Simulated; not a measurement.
# Na3Y: a trial structure relaxed, part 2 of 2

Aim: relax Na3Y from this start, ReO3 type (Pm-3m, No. 221), and see where it ends.

DFT PBE, scalar-relativistic, plane waves, PAW.

### Step 4. Relaxing cell and atoms (candidate A)

Contents of input.yaml:

```yaml
crystal:
  lattice:
    - [6.8906266113, 0.0, 0.0]
    - [0.0, 6.8906266113, 0.0]
    - [0.0, 0.0, 6.8906266113]
  atoms:
    - { symbol: Na, position: [0.5, 0.0, 0.0] }
    - { symbol: Na, position: [0.0, 0.5, 0.0] }
    - { symbol: Na, position: [0.0, 0.0, 0.5] }
    - { symbol: "Y", position: [0.0, 0.0, 0.0] }
basis:
  ecutwfc: 420
kpoints:
  mp_grid: { grid: [8, 8, 8] }
hamiltonian:
  xc: pbe
scf:
  occupations: { method: gaussian, width: 0.1 }
output:
  forces: true
  stress: true
  eigenvalues: true
relax:
  adjacent_minimum: "off"
  f_tol: 0.01
  max_steps: 80
  cell: { stress_tol: 0.05 }
```

Command:

```console
$ dft run input.yaml --threads 1 --pin off --max-ram 2560MiB --backend cpu --events-out ev --progress --plain --runs-dir out
```

Log (excerpt; [...] marks lines left out):

```text
Warning: RAYON_NUM_THREADS=1 ignored (pool sized by the plan → 1); use --threads N
band count auto-derived: 24, from the close of a first SCF at 23 (N_el = 38.0; filled up to band 19; 23 by the electrons, moments and atoms)
[...]
Pseudopotentials: kind: paw
Pseudopotential: Na, paw, valence charge 9, recommended cutoff 420 eV (normal), Na.paw
Pseudopotential: Y, paw, valence charge 11, recommended cutoff 420 eV (normal), Y.paw
Functional definition: PBE
[...]
Crystal: 4 atoms, lattice volume = 327.172 Å³
Basis set: ecut = 420 eV, 6403 PW (Γ), exchange–correlation on 96×96×96 points (8 copies of the dense FFT grid, shifted against one another)
Bands: 23, of which v1, the nominal top of the filled ones, is band 19 counted from 1 (18 counted from 0)
Symmetry: 48 space group operations
Space group: Pm-3m (ITA 221), of the structure as read, at distance tolerance 6.9e-5 Å
k-points: 35 of 512
[...]
--- Stress (GPa, compression-positive) ---
        0.013399      -0.000000       0.000000
       -0.000000       0.013399       0.000000
        0.000000       0.000000       0.013399
  P = ⅓ Tr σ = 0.0134 GPa (0.134 kbar)
--- Band table (eV; the first three rows and the last of 35) ---
[... band rows left out ...]
[...]
--- Relaxed structure (3 steps of the walk, 3 accepted, 1 SCFs on fresh bases) ---
  F+E_penalty+E_count = -8303.68512066 eV   max|allowed force component| = 3.157e-30 eV/Å   (the final SCF, on the basis selected at the relaxed cell)
  cell:  # Å, volume = 350.3747 Å³
    - [7.049812554277324, 9.62964972193618e-35, -7.7037197775489426e-34]
    - [8.666684749742561e-34, 7.049812554277324, 0.0]
    - [-5.135813185032629e-34, 0.0, 7.049812554277324]
  atoms:
    - { symbol: Na, position: [0.5, 1.933007584691718e-45, 3.474059570177836e-46] }
    - { symbol: Na, position: [3.029204611830091e-46, 0.5, 1.9488953676709623e-46] }
    - { symbol: Na, position: [-2.2242747917387252e-46, -1.5887733975578497e-47, 0.5] }
    - { symbol: Y, position: [-3.66477063703344e-46, -6.641072801791812e-46, 1.4404878804524505e-46] }
```

Run time: 31 s. Hardware: 1 thread of INTEL XEON PLATINUM 8581C at 2.30GHz (Emerald Rapids), shared host; peak memory 0.68 GiB.

Step by step:

```
step  E - E(step 1) (eV/cell)  largest force component (eV/Å)  pressure (GPa)  volume (Å³)
   1                   0.0000                          0.0000            0.26       327.17
   2                  -0.0058                          0.0000            0.21       331.11
   3                  -0.0188                          0.0000            0.01       350.37
   4                  -0.0189                          0.0000            0.01       350.37
```

Step 1 is the start. Step 4 repeats the geometry before it on a plane-wave basis chosen anew for that cell, so its energy need not be comparable with the rows above.

|  | before | after | change |
| --- | --- | --- | --- |
| a (Å) | 6.891 | 7.050 | +2.3 % |
| b (Å) | 6.891 | 7.050 | +2.3 % |
| c (Å) | 6.891 | 7.050 | +2.3 % |
| volume (Å³/atom) | 81.79 | 87.59 | +7.1 % |
| shortest distance (Å) | 3.445 | 3.525 | +2.3 % |
| space group (0.01 Å) | Pm-3m | Pm-3m | same |

The run keeps the 48 symmetry operations of the start, so it could not have lowered the symmetry.

### Step 5. The same system, input altered

Contents of input.yaml:

```yaml
crystal:
  lattice:
    - [7.0498125543, 0.0, 0.0]
    - [0.0, 7.0498125543, 0.0]
    - [0.0, 0.0, 7.0498125543]
  atoms:
    - { symbol: Na, position: [0.5, 0.0, 0.0] }
    - { symbol: Na, position: [0.0, 0.5, 0.0] }
    - { symbol: Na, position: [0.0, 0.0, 0.5] }
    - { symbol: "Y", position: [0.0, 0.0, 0.0] }
basis:
  ecutwfc: 420
kpoints:
  mp_grid: { grid: [1, 1, 1] }
hamiltonian:
  xc: pbe
scf:
  occupations: { method: gaussian, width: 0.1 }
  max_iter: 75
output:
  forces: true
  eigenvalues: true
  stress: true
```

Command:

```console
$ dft run input.yaml --threads 1 --pin off --max-ram 2560MiB --backend cpu --events-out ev --progress --plain --runs-dir out
```

Log (excerpt; [...] marks lines left out):

```text
Warning: RAYON_NUM_THREADS=1 ignored (pool sized by the plan → 1); use --threads N
band count auto-derived: 24, from the close of a first SCF at 23 (N_el = 38.0; filled up to band 19; 23 by the electrons, moments and atoms)
[...]
[... 4 set-up lines as earlier in the session ...]
[...]
Crystal: 4 atoms, lattice volume = 350.375 Å³
Basis set: ecut = 420 eV, 6859 PW (Γ), exchange–correlation on 96×96×96 points (8 copies of the dense FFT grid, shifted against one another)
Bands: 23, of which v1, the nominal top of the filled ones, is band 19 counted from 1 (18 counted from 0)
[... 1 set-up line as earlier in the session ...]
Space group: Pm-3m (ITA 221), of the structure as read, at distance tolerance 7.0e-5 Å
k-points: 1
[...]
  atom   2  Na     0.00000000     0.00000000    -0.00000000
  atom   3  Na     0.00000000    -0.00000000     0.00000000
  atom   4  Y     -0.00000000     0.00000000     0.00000000
[...]
--- Band table (eV) ---
[... band rows left out ...]
[...]
SCF iter   3: F=-8303.920559 eV  HF=-8303.920559 eV  |F-HF|=1.52e-8  |Δ(HF+E_count)|=   3.00e-8  Δρ=4.56e-7  dr2=2.12e-9  ethr=1.69e-11  ⟨swp⟩=2.0  Hψ=68  notcnv=0
[...]
SCF converged after 13 iterations (10 of them on 23 bands)
Free energy (F): -8303.920559 eV
[...]
E sigma→0 (E₀):  -8303.920559 eV
Fermi energy:    0.529190 eV
[...]
--- Forces (eV/Å), atoms counted from 1 ---
  atom   1  Na    -0.00000000     0.00000000    -0.00000000
  atom   2  Na    -0.00000000    -0.00000000    -0.00000000
  atom   3  Na    -0.00000000     0.00000000     0.00000000
  atom   4  Y     -0.00000000    -0.00000000     0.00000000
[...]
--- Stress (GPa, compression-positive) ---
       -0.303996      -0.000000       0.000000
       -0.000000      -0.303996       0.000000
        0.000000       0.000000      -0.303996
  P = ⅓ Tr σ = -0.3040 GPa (-3.040 kbar)
--- Band table (eV) ---
[...]
```

Run time: 1.2 s. Hardware: 1 thread of INTEL XEON PLATINUM 8581C at 2.30GHz (Emerald Rapids), shared host; peak memory 0.42 GiB.

### Step 6. A look at that input

The program finished normally. Convergence says nothing about whether the input makes sense.

The suspect setting: kpoints.mp_grid.grid is [1, 1, 1]. Band dispersion is ignored when only one k-point is used.

To undo it: set kpoints.mp_grid.grid to [8, 8, 8].

```tsv
run	ending	energy change	pressure (GPa)	gap (eV)	force (eV/Å)	cycles	time
step 4	converged	0	0.0	0.00	0.00	-	31 s
altered	converged	-58.9 meV/atom	-0.3	0.97	0.00	13	1.2 s
```

Changing the k-point mesh moves the energy by -58.9 meV/atom, and the pressure goes from 0.0 to -0.3 GPa and a gap of 0.97 eV opens on the mesh. Sampling errors of the energy have no fixed sign. A gap read on a mesh depends on which points the mesh holds, and a coarse mesh shifts the density too.

### Step 7. Relaxation repeated from the new cell (candidate A)

input.yaml: that of step 4 with these lines changed.

```diff
@@ -2,5 +2,5 @@
   lattice:
-    - [6.8906266113, 0.0, 0.0]
-    - [0.0, 6.8906266113, 0.0]
-    - [0.0, 0.0, 6.8906266113]
+    - [7.0498125543, 0.0, 0.0]
+    - [0.0, 7.0498125543, 0.0]
+    - [0.0, 0.0, 7.0498125543]
   atoms:
```

Command:

```console
$ dft run input.yaml --threads 1 --pin off --max-ram 2560MiB --backend cpu --events-out ev --progress --plain --runs-dir out
```

Log (excerpt; [...] marks lines left out):

```text
Warning: RAYON_NUM_THREADS=1 ignored (pool sized by the plan → 1); use --threads N
band count auto-derived: 24, from the close of a first SCF at 23 (N_el = 38.0; filled up to band 19; 23 by the electrons, moments and atoms)
[...]
[... 4 set-up lines as earlier in the session ...]
[...]
Crystal: 4 atoms, lattice volume = 350.375 Å³
Basis set: ecut = 420 eV, 6859 PW (Γ), exchange–correlation on 96×96×96 points (8 copies of the dense FFT grid, shifted against one another)
Bands: 23, of which v1, the nominal top of the filled ones, is band 19 counted from 1 (18 counted from 0)
[... 2 set-up lines as earlier in the session ...]
k-points: 35 of 512
[...]
  atom   1  Na     0.00000000    -0.00000000     0.00000000
  atom   2  Na     0.00000000     0.00000000     0.00000000
  atom   3  Na     0.00000000     0.00000000     0.00000000
  atom   4  Y     -0.00000000     0.00000000    -0.00000000
[...]
--- Stress (GPa, compression-positive) ---
        0.013399      -0.000000       0.000000
       -0.000000       0.013399       0.000000
        0.000000       0.000000       0.013399
  P = ⅓ Tr σ = 0.0134 GPa (0.134 kbar)
--- Band table (eV; the first three rows and the last of 35) ---
[... band rows left out ...]
[...]
--- Relaxed structure (1 steps of the walk, 1 accepted, 1 SCFs on fresh bases) ---
  F+E_penalty+E_count = -8303.68512066 eV   max|allowed force component| = 2.783e-29 eV/Å   (the final SCF, on the basis selected at the relaxed cell)
  cell:  # Å, volume = 350.3747 Å³
    - [7.0498125543, 0.0, 0.0]
    - [0.0, 7.0498125543, 0.0]
    - [0.0, 0.0, 7.0498125543]
  atoms:
    - { symbol: Na, position: [0.5, 0.0, 0.0] }
    - { symbol: Na, position: [0.0, 0.5, 0.0] }
    - { symbol: Na, position: [0.0, 0.0, 0.5] }
    - { symbol: Y, position: [0.0, 0.0, 0.0] }
```

Wall time 19 s (1 thread of INTEL XEON PLATINUM 8581C at 2.30GHz (Emerald Rapids), shared host); peak memory 0.67 GiB.

The steps of the relaxation:

```
step  energy from step 1 (eV/cell)  largest force component (eV/Å)  pressure (GPa)  volume (Å³)
   1                        0.0000                          0.0000            0.01       350.37
   2                        0.0000                          0.0000            0.01       350.37
```

Step 1 is the start. Step 2 repeats the geometry before it on a plane-wave basis chosen anew for that cell, so its energy need not be comparable with the rows above.

|  | before | after | change |
| --- | --- | --- | --- |
| a (Å) | 7.050 | 7.050 | 0.0 % |
| b (Å) | 7.050 | 7.050 | 0.0 % |
| c (Å) | 7.050 | 7.050 | 0.0 % |
| volume (Å³/atom) | 87.59 | 87.59 | 0.0 % |
| shortest distance (Å) | 3.525 | 3.525 | 0.0 % |
| space group (0.01 Å) | Pm-3m | Pm-3m | same |

The run keeps the 48 symmetry operations of the start, so it could not have lowered the symmetry.

### Step 8. What came out

This closing draws on all 2 parts.

Formation energies count from the elements, computed with the same settings in runs not shown here.

Rows marked E are candidates relaxed earlier by the same steps.

| candidate | start | space group at the end | atoms | volume (Å³/atom) | energy above the lowest (meV/atom) | gap on the mesh (eV) | formation energy (eV/atom) |
| --- | --- | --- | --- | --- | --- | --- | --- |
| E1 | Cu3Au (L1_2) type (Pm-3m, No. 221) | Pm-3m | 4 | 34.39 | 0.0 | 0.00 | +0.350 |
| E2 | BiF3 (D0_3) type (Fm-3m, No. 225) | Fm-3m | 4 | 34.57 | 31.3 | 0.00 | +0.381 |
| A | ReO3 type (Pm-3m, No. 221) | Pm-3m | 4 | 87.59 | 709.6 | 0.00 | +1.060 |

What this shows: The lowest is E1, in Pm-3m; E2 follows 31 meV/atom higher. The ranking holds among these candidates alone. The lowest formation energy here, +0.35 eV/atom, is positive, so the elements lie lower than the structures tried; another structure of the compound can lie lower.

The gaps are Kohn-Sham values of a semilocal functional, not quasiparticle or optical gaps. Such gaps usually fall short of the measured ones.
